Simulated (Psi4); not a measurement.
**wB97X-V/cc-pVDZ run of GaHCl2 (SMILES [Cl][GaH][Cl])**

What is the vertical ionisation energy of GaHCl2 at wB97X-V/cc-pVDZ? 

The calculation is run with Psi4 1.11.

5 further runs of the same task are left out: 2 that didn't finish, 3 set aside as unsound or not needed.

**1. The molecule**

The species is GaHCl2 (4 atoms), meant as a singlet with charge 0. As SMILES, `[Cl][GaH][Cl]`. The shape is that of a PBE0-D4/def2-TZVP optimisation.

Bond lengths: Cl1–Ga2 2.128 Å, Ga2–Cl3 2.128 Å, Ga2–H4 1.545 Å. Angles: Cl1–Ga2–Cl3 115.1°, Cl1–Ga2–H4 122.4°, Cl3–Ga2–H4 122.4°.

**2. The energy at wB97X-V/cc-pVDZ**

The input, calc.py:

```python
import psi4

psi4.set_memory('1600 MB')
psi4.set_num_threads(1)
psi4.core.set_output_file('run.log', False)

geom = psi4.geometry("""
0 1
Cl    -1.941100    -0.099200    -0.563400
Ga     0.104300     0.143900    -0.029400
Cl     1.031000    -1.579900     0.805800
H      0.861300     1.474900    -0.233300
symmetry c1
""")

options = {'basis': 'cc-pVDZ', 'reference': 'rks', 'puream': True, 'e_convergence': 1e-09, 'd_convergence': 1e-08, 'scf_type': 'pk', 'dft_radial_points': 99, 'dft_spherical_points': 590}
psi4.set_options(options)

energy_value = psi4.energy("wb97x-v")
print(f'wb97x-v energy: {energy_value:.10f} Eh')
```

Launch:

```console
python calc.py
```

run.log:

```text
[...]
  Running in c1 symmetry.
[...]
  Nuclear repulsion =  320.883756287672384
[...]
  Multiplicity = 1
[...]
  Nalpha       = 33
  Nbeta        = 33
[...]
    Number of basis functions: 68
[...]
   @RKS iter   1: -2844.94949123794959   -3.29344e+00   1.53853e-02 ADIIS/DIIS
[...]
   @RKS iter  11: -2845.61956323169898   -1.81899e-12   6.37360e-09 DIIS
[...]
    Orbital Energies [Eh]
    ---------------------
    Doubly Occupied:
       1A   -372.510673     2A   -101.527232     3A   -101.527228
       4A    -46.071261     5A    -40.817889     6A    -40.814560
       7A    -40.813846     8A     -9.556963     9A     -9.556938
      10A     -7.309498    11A     -7.309494    12A     -7.304266
      13A     -7.304261    14A     -7.303112    15A     -7.303108
      16A     -5.695863    17A     -3.984079    18A     -3.977012
      19A     -3.973757    20A     -1.040119    21A     -1.036974
      22A     -1.030957    23A     -1.027696    24A     -1.027640
      25A     -0.947048    26A     -0.927718    27A     -0.594706
      28A     -0.485802    29A     -0.482741    30A     -0.452560
      31A     -0.431268    32A     -0.423490    33A     -0.422691
[...]
  @RKS Final Energy: -2845.61956323169898
   => Energetics <=
    Nuclear Repulsion Energy =            320.8837562876723837
    One-Electron Energy =               -4593.9221864884093520
    Two-Electron Energy =                1528.6205908923768675
    DFT Exchange-Correlation Energy =    -101.4764648411205599
    Empirical Dispersion Energy =           0.0000000000000000
    VV10 Nonlocal Energy =                  0.2747409177817804
    Total Energy =                      -2845.6195632316989759
[...]
 Multipole Moments:
 ------------------------------------------------------------------------------------
     Multipole            Electronic (a.u.)      Nuclear  (a.u.)        Total (a.u.)
 ------------------------------------------------------------------------------------
 L = 1.  Multiply by 2.5417464519 to convert [e a0] to [Debye]
 Dipole X            :          0.6644160           -0.3057143            0.3587017
 Dipole Y            :          1.1680502           -0.5374662            0.6305840
 Dipole Z            :         -0.1787493            0.0822271           -0.0965222
 Magnitude           :                                                    0.7318604
[...]
```

Standard output:

```text
wb97x-v energy: -2845.6195632317 Eh
```

It took 2.3 min on 1 thread of Intel Xeon Platinum 8259CL at 2.50GHz (Skylake/Cascade Lake), shared host; peak memory 0.89 GiB.

**3. The doublet cation**

The input, input.dat:

```
memory 1600 mb

molecule {
  1 2
  Cl    -1.941100    -0.099200    -0.563400
  Ga     0.104300     0.143900    -0.029400
  Cl     1.031000    -1.579900     0.805800
  H      0.861300     1.474900    -0.233300
  units angstrom
  symmetry c1
}

set reference uks
set puream true
set e_convergence 1e-09
set d_convergence 1e-08
set scf_type pk
set dft_radial_points 99
set dft_spherical_points 590
set maxiter 200

E = energy('wb97x-v/cc-pVDZ')
print_variables()
```

Launch:

```console
psi4 input.dat output.dat -n 1
```

output.dat:

```text
[...]
  Running in c1 symmetry.
[...]
  Nuclear repulsion =  320.883756287672384
[...]
  Multiplicity = 2
[...]
  Nalpha       = 33
  Nbeta        = 32
[...]
    Number of basis functions: 68
[...]
   @UKS iter   1: -2844.46498410743607   -2.80893e+00   1.61169e-02 DIIS/ADIIS
[...]
   @UKS iter  25: -2845.18688031153215   -2.69210e-10   9.30869e-09 DIIS
[...]
   @S^2 Observed:                7.640939120E-01
[...]
    Orbital Energies [Eh]
    ---------------------
    Alpha Occupied:
       1A   -372.735358     2A   -101.813681     3A   -101.812686
       4A    -46.296238     5A    -41.042463     6A    -41.039842
       7A    -41.038716     8A     -9.841485     9A     -9.840497
      10A     -7.599264    11A     -7.598224    12A     -7.589287
      13A     -7.588296    14A     -7.585191    15A     -7.584232
      16A     -5.921018    17A     -4.207976    18A     -4.203358
      19A     -4.198438    20A     -1.273007    21A     -1.272357
      22A     -1.256007    23A     -1.252219    24A     -1.251475
      25A     -1.214035    26A     -1.195327    27A     -0.833446
      28A     -0.741580    29A     -0.737910    30A     -0.710681
      31A     -0.705158    32A     -0.688190    33A     -0.659126
[...]
  @UKS Final Energy: -2845.18688031153215
   => Energetics <=
    Nuclear Repulsion Energy =            320.8837562876723837
    One-Electron Energy =               -4577.4329682450616019
    Two-Electron Energy =                1512.3891604224850198
    DFT Exchange-Correlation Energy =    -101.2989864942201308
    Empirical Dispersion Energy =           0.0000000000000000
    VV10 Nonlocal Energy =                  0.2721577175923099
    Total Energy =                      -2845.1868803115321498
[...]
 Multipole Moments:
 ------------------------------------------------------------------------------------
     Multipole            Electronic (a.u.)      Nuclear  (a.u.)        Total (a.u.)
 ------------------------------------------------------------------------------------
 L = 1.  Multiply by 2.5417464519 to convert [e a0] to [Debye]
 Dipole X            :          0.4189624           -0.3057143            0.1132481
 Dipole Y            :          0.7549452           -0.5374662            0.2174790
 Dipole Z            :         -0.1186410            0.0822271           -0.0364139
 Magnitude           :                                                    0.2478875
[...]
```

Run time: 3.5 min. Hardware: 1 thread of Intel Xeon Platinum 8259CL at 2.50GHz (Skylake/Cascade Lake), shared host; peak memory 0.89 GiB.

**4. Outcome**

At wB97X-V/cc-pVDZ:

```
                                          quantity           value
                      singlet GaHCl2: total energy  -2845.61956 Eh
                     singlet GaHCl2: dipole moment          1.86 D
                       singlet GaHCl2: HOMO energy       -11.50 eV
                       singlet GaHCl2: LUMO energy         0.28 eV
                     singlet GaHCl2: HOMO–LUMO gap        11.78 eV
                      doublet cation: total energy  -2845.18688 Eh
doublet cation: HOMO energy (highest over α and β)       -16.92 eV
 doublet cation: LUMO energy (lowest over α and β)       -12.04 eV
                              doublet cation: ⟨S²⟩           0.764
vertical ionisation energy (to the doublet cation)       11.774 eV
```

What this shows: The vertical ionisation energy comes to 11.77 eV (272 kcal/mol). The negative HOMO energy of the first species, 11.50 eV, lies 0.27 eV below that difference.
